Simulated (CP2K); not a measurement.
# singlet InCl2F+ in CP2K

Wanted: energy and forces of InCl2F+.

The calculation is run with CP2K 2026.2.

## Step 1: The molecule

The species is InCl2F+ (4 atoms), meant as a singlet with charge +1. SMILES of the parent species: `[F][In]([Cl])[Cl]`. The shape comes from GFN2-xTB, which is rough for such elements, and wasn't checked as a minimum. That shape belongs to the parent species and isn't relaxed for this state.

Bond lengths: In1–Cl2 2.288 Å, In1–Cl3 2.288 Å, In1–F4 1.977 Å. Angles: Cl2–In1–Cl3 131.3°, Cl2–In1–F4 114.3°, Cl3–In1–F4 114.4°.

## Step 2: The run

Input file calc.inp:

```
&GLOBAL
  PROJECT_NAME calc
  RUN_TYPE ENERGY_FORCE
  PRINT_LEVEL MEDIUM
&END GLOBAL

&FORCE_EVAL
  METHOD QUICKSTEP
  &DFT
    CHARGE 1
    ! Quickstep
    &QS
      METHOD PM6
      EPS_DEFAULT 1.0E-10
      &SE
        &COULOMB
          CUTOFF [angstrom] 50
          RC_RANGE [angstrom] 0
        &END COULOMB
        &EXCHANGE
          CUTOFF [angstrom] 50
          RC_RANGE [angstrom] 0
        &END EXCHANGE
      &END SE
    &END QS
    ! isolated system
    &POISSON
      PERIODIC NONE
      POISSON_SOLVER ANALYTIC
    &END POISSON
    &SCF
      SCF_GUESS ATOMIC
      EPS_SCF 1.0E-06
      MAX_SCF 40
      &OT
        MINIMIZER DIIS
        PRECONDITIONER FULL_ALL
      &END OT
      &OUTER_SCF
        EPS_SCF 1.0E-06
        MAX_SCF 10
      &END OUTER_SCF
    &END SCF
    ! extra output
    &PRINT
      &MOMENTS
        PERIODIC F
        REFERENCE COM
        MAX_MOMENT 1
      &END MOMENTS
      &MO_CUBES
        NLUMO 1
        NHOMO -1
        WRITE_CUBE F
      &END MO_CUBES
      &HIRSHFELD OFF
      &END HIRSHFELD
    &END PRINT
  &END DFT
  ! structure
  &SUBSYS
    ! box in angstrom
    &CELL
      ABC 15.6 15.6 12
      PERIODIC NONE
    &END CELL
    &COORD
      In     7.318325     7.712525     6.006755
      Cl     9.592695     7.459455     6.015585
      Cl     6.007305     9.587945     5.984415
      F      6.309295     6.012055     6.003225
    &END COORD
  &END SUBSYS
  ! extra output
  &PRINT
    &FORCES ON
    &END FORCES
  &END PRINT
&END FORCE_EVAL
```

Launch:

```bash
OMP_NUM_THREADS=1 cp2k.psmp -i calc.inp > calc.out 2>&1
```

Log:

```text
CP2K| version string:                                       CP2K version 2026.2
 CP2K| Input file name                                                  calc.inp

 GLOBAL| Basis set file name                                           BASIS_SET
 GLOBAL| Potential file name                                           POTENTIAL
 GLOBAL| Coordinate file name                                      __STD_INPUT__
 GLOBAL| Method name                                                        CP2K
 GLOBAL| Project name                                                       calc
 GLOBAL| Run type                                                   ENERGY_FORCE
 GLOBAL| FFT library                                                       FFTW3
 GLOBAL| Diagonalization library                                       ScaLAPACK
 GLOBAL| Global print level                                               MEDIUM
 GLOBAL| Total number of message passing processes                             1
 GLOBAL| Number of threads for this process                                    1
 GLOBAL| CPU model name                                                  UNKNOWN

 CELL| Volume [angstrom^3]:                                          2920.320000
 CELL| Vector a [angstrom]:      15.600     0.000     0.000   |a| =    15.600000
 CELL| Vector b [angstrom]:       0.000    15.600     0.000   |b| =    15.600000
 CELL| Vector c [angstrom]:       0.000     0.000    12.000   |c| =    12.000000
 CELL| Angle (b,c), alpha [degree]:                                    90.000000
 CELL| Angle (a,c), beta  [degree]:                                    90.000000
 CELL| Angle (a,b), gamma [degree]:                                    90.000000
 CELL| Numerically orthorhombic:                                             YES
 CELL| Periodicity                                                          NONE

 GENERATE|  Preliminary Number of Bonds generated:                             0
 GENERATE|  Achieved consistency in connectivity generation.

                                   2008 - 2015

 SEMIEMPIRICAL|                             Coulomb Integral cutoff/taper values
 SEMIEMPIRICAL| Cutoff [a.u.]                                             94.486
 SEMIEMPIRICAL| Taper  [a.u.]                                             94.486
 SEMIEMPIRICAL| Range  [a.u.]                                              0.000

 SEMIEMPIRICAL|                            Exchange Integral cutoff/taper values
 SEMIEMPIRICAL| Cutoff [a.u.]                                             94.486
 SEMIEMPIRICAL| Taper  [a.u.]                                             94.486
 SEMIEMPIRICAL| Range  [a.u.]                                              0.000

 *******************************************************************************
 *   ___                                                                       *
 *  /   \                                                                      *
 * [ABORT]                                                                     *
 *  \___/            Use the LSD option for an odd number of electrons         *
 *    |                                                                        *
 *  O/|                                                                        *
 * /| |                                                                        *
 * / \                                                   qs_environment.F:2033 *
 *******************************************************************************

 ===== Routine Calling Stack =====

            2 qs_init_subsys
            1 CP2K

Program received signal SIGABRT: Process abort signal.

Backtrace for this error:
#0  0x41a490aef957 in ???
#1  0x41a4b13a4cac in __pthread_kill_implementation
#2  0x41a4b134bfb7 in raise
#3  0x41a4b1335d37 in abort
#4  0x41a4911c2d83 in ???
#5  0x41a4911c4297 in ???
#6  0x41a4911c4497 in ???
#7  0x41a490d92323 in ???
#8  0x41a490d95af3 in ???
#9  0x41a490b9546f in ???
#10  0x41a491476783 in ???
#11  0x41a491479d0b in ???
#12  0x41a490b90db3 in ???
#13  0x41a490b8ef13 in ???
#14  0x41a4b1336573 in __libc_start_call_main
#15  0x41a4b1336657 in __libc_start_main_impl
#16  0x41a490b8f06f in ???
#17  0xffffffffffffffff in ???
```

It took 0.22 s on 1 thread of Arm Neoverse V1, shared host.

## Step 3: Reading the log

The job broke off with an error.

The log says `\___/            Use the LSD option for an odd number of electrons`. Cause: the electron count doesn't fit the spin or reference typed: an even count needs an odd multiplicity, an odd count an even one. 
